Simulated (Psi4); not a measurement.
# A workflow on GaSiH4F (SMILES [F][GaH][SiH3])

Wanted: a series of 15 runs (PBE0-D4/def2-TZVP, UPBE0-D4/def2-TZVP) of FGaH4Si and its partners. 

The results are computed with Psi4 1.11.

**1. The molecule**

The species is GaSiH4F (7 atoms), meant as a singlet with charge 0. SMILES: `[F][GaH][SiH3]`. Geometry: relaxed at PBE0-D4/def2-TZVP.

Bond lengths: F1–Ga2 1.766 Å, Ga2–Si3 2.406 Å, Ga2–H4 1.565 Å, Si3–H5 1.487 Å, Si3–H6 1.487 Å, Si3–H7 1.487 Å. Angles: F1–Ga2–Si3 112.7°, F1–Ga2–H4 112.3°, Si3–Ga2–H4 135.0°, Ga2–Si3–H5 109.4°, Ga2–Si3–H6 111.2°, Ga2–Si3–H7 109.6°, H5–Si3–H6 108.8°, H5–Si3–H7 108.9°, H6–Si3–H7 108.9°.

**2. The energy at PBE0-D4/def2-TZVP (density fitting) (run 1)**

fgah4si.py reads:

```python
import psi4

psi4.set_memory(1600000000)
psi4.set_num_threads(1)
psi4.core.set_output_file('fgah4si.out', False)

geom = psi4.geometry("""
F      0.231600    -2.152100     1.342200
Ga     0.019100    -0.400000     1.279300
Si    -0.029700     0.450800    -0.970800
H     -0.096900     0.235400     2.704700
H     -1.196100    -0.125700    -1.691600
H     -0.144400     1.933400    -0.983000
H      1.216400     0.058100    -1.680800
symmetry c1
""")

psi4.set_options({
    'reference': 'rks',
})

e, wfn = psi4.energy("pbe0-d4/def2-TZVP", return_wfn=True)
print('E =', round(e, 9))
```

On the command line:

```bash
$ python fgah4si.py
```

fgah4si.out, shortened:

```text
[...]
  Running in c1 symmetry.
[...]
  Nuclear repulsion =  246.997178545031261
[...]
  Multiplicity = 1
[...]
  Nalpha       = 29
  Nbeta        = 29
[...]
    Number of basis functions: 140
[...]
   @DF-RKS iter   1: -2314.22986152418571   -1.71125e+00   2.34878e-02 ADIIS/DIIS
[...]
   @DF-RKS iter  10: -2316.20773468541802   -2.12794e-08   1.95154e-07 DIIS
[...]
    Orbital Energies [Eh]
    ---------------------
    Doubly Occupied:
       1A   -372.919506     2A    -66.251012     3A    -46.065017
       4A    -40.780319     5A    -40.775914     6A    -40.775652
       7A    -24.709420     8A     -5.579095     9A     -5.334608
      10A     -3.853012    11A     -3.842562    12A     -3.840863
      13A     -3.668197    14A     -3.667709    15A     -3.667679
      16A     -1.148542    17A     -0.877654    18A     -0.875842
      19A     -0.873420    20A     -0.868376    21A     -0.864899
      22A     -0.568077    23A     -0.476110    24A     -0.399903
      25A     -0.393705    26A     -0.379270    27A     -0.373139
      28A     -0.368738    29A     -0.295145
[...]
  @DF-RKS Final Energy: -2316.20773468541802
   => Energetics <=
    Nuclear Repulsion Energy =            246.9971785450312609
    One-Electron Energy =               -3720.3880000320373256
    Two-Electron Energy =                1238.3616995427589700
    DFT Exchange-Correlation Energy =     -81.1748819755509601
    Empirical Dispersion Energy =          -0.0037307656197425
    VV10 Nonlocal Energy =                  0.0000000000000000
    Total Energy =                      -2316.2077346854175630
[...]
 Multipole Moments:
 ------------------------------------------------------------------------------------
     Multipole            Electronic (a.u.)      Nuclear  (a.u.)        Total (a.u.)
 ------------------------------------------------------------------------------------
 L = 1.  Multiply by 2.5417464519 to convert [e a0] to [Debye]
 Dipole X            :          0.3048853           -0.4068427           -0.1019574
 Dipole Y            :         -4.0751995            4.9629024            0.8877030
 Dipole Z            :          8.4007641           -8.5775386           -0.1767745
 Magnitude           :                                                    0.9108573
[...]
```

On the terminal:

```text
E = -2316.207734685
```

It took 9.6 s on 1 thread of Intel Xeon Platinum 8375C at 2.90GHz (Ice Lake), shared host; peak memory 0.75 GiB.

**3. The distorted shape: the energy at PBE0-D4/def2-TZVP (density fitting) (run 2)**

fgah4si.in reads:

```
memory 1600 mb

molecule geom {
  0 1
  F      0.056640    -2.238575     1.234080
  Ga    -0.155860    -0.486475     1.171180
  Si    -0.204660     0.364325    -1.078920
  H     -0.271860     0.148925     2.596580
  H     -1.196100    -0.125700    -1.691600
  H     -0.319360     1.846925    -1.091120
  H      1.041440    -0.028375    -1.788920
  symmetry c1
}

set basis def2-TZVP

energy_value, wavefunction = energy("pbe0-d4", return_wfn=True)
print_variables()
```

On the command line:

```bash
$ psi4 -n 1 fgah4si.in fgah4si.out
```

fgah4si.out, shortened:

```text
[...]
  Running in c1 symmetry.
[...]
  Nuclear repulsion =  248.202076824527182
[...]
  Multiplicity = 1
[...]
  Nalpha       = 29
  Nbeta        = 29
[...]
    Number of basis functions: 140
[...]
   @DF-RKS iter   1: -2314.21428607385087   -1.65192e+00   2.34687e-02 DIIS/ADIIS
[...]
   @DF-RKS iter  10: -2316.18478964614178   -1.21527e-08   1.97055e-07 DIIS
[...]
    Orbital Energies [Eh]
    ---------------------
    Doubly Occupied:
       1A   -372.917902     2A    -66.233940     3A    -46.063457
       4A    -40.778757     5A    -40.774345     6A    -40.774087
       7A    -24.708616     8A     -5.577522     9A     -5.323895
      10A     -3.851449    11A     -3.840991    12A     -3.839268
      13A     -3.657244    14A     -3.656806    15A     -3.656402
      16A     -1.147787    17A     -0.876103    18A     -0.874297
      19A     -0.871852    20A     -0.866796    21A     -0.863354
      22A     -0.581734    23A     -0.476714    24A     -0.399174
      25A     -0.395155    26A     -0.389032    27A     -0.376607
      28A     -0.367194    29A     -0.294028
[...]
  @DF-RKS Final Energy: -2316.18478964614178
   => Energetics <=
    Nuclear Repulsion Energy =            248.2020768245271825
    One-Electron Energy =               -3722.8377673235640941
    Two-Electron Energy =                1239.6757858616742851
    DFT Exchange-Correlation Energy =     -81.2211426350683183
    Empirical Dispersion Energy =          -0.0037423737109185
    VV10 Nonlocal Energy =                  0.0000000000000000
    Total Energy =                      -2316.1847896461417804
[...]
 Multipole Moments:
 ------------------------------------------------------------------------------------
     Multipole            Electronic (a.u.)      Nuclear  (a.u.)        Total (a.u.)
 ------------------------------------------------------------------------------------
 L = 1.  Multiply by 2.5417464519 to convert [e a0] to [Debye]
 Dipole X            :          0.0705436           -0.2373605           -0.1668169
 Dipole Y            :         -4.1872216            5.0466700            0.8594484
 Dipole Z            :          8.2410544           -8.4728037           -0.2317493
 Magnitude           :                                                    0.9056419
[...]
```

Run time: 9.6 s. Hardware: 1 thread of Intel Xeon Platinum 8375C at 2.90GHz (Ice Lake), shared host; peak memory 0.75 GiB.

Runs 3 to 12 aren't shown in full; the table further down has their settings and results.

**4. The H atom: the energy at UPBE0-D4/def2-TZVP (density fitting) (run 13)**

calc.inp reads:

```
memory 1.6 GB

molecule geom {
  0 2
  H     -1.196100    -0.125700    -1.691600
  symmetry c1
}

set globals {
  reference uks
}

energy('pbe0-d4/def2-TZVP')
```

Run the same way, it converges to -0.50106 Eh (log not shown).

Run 14 isn't shown in full; the table further down has it.

[end of part 1 of 2]
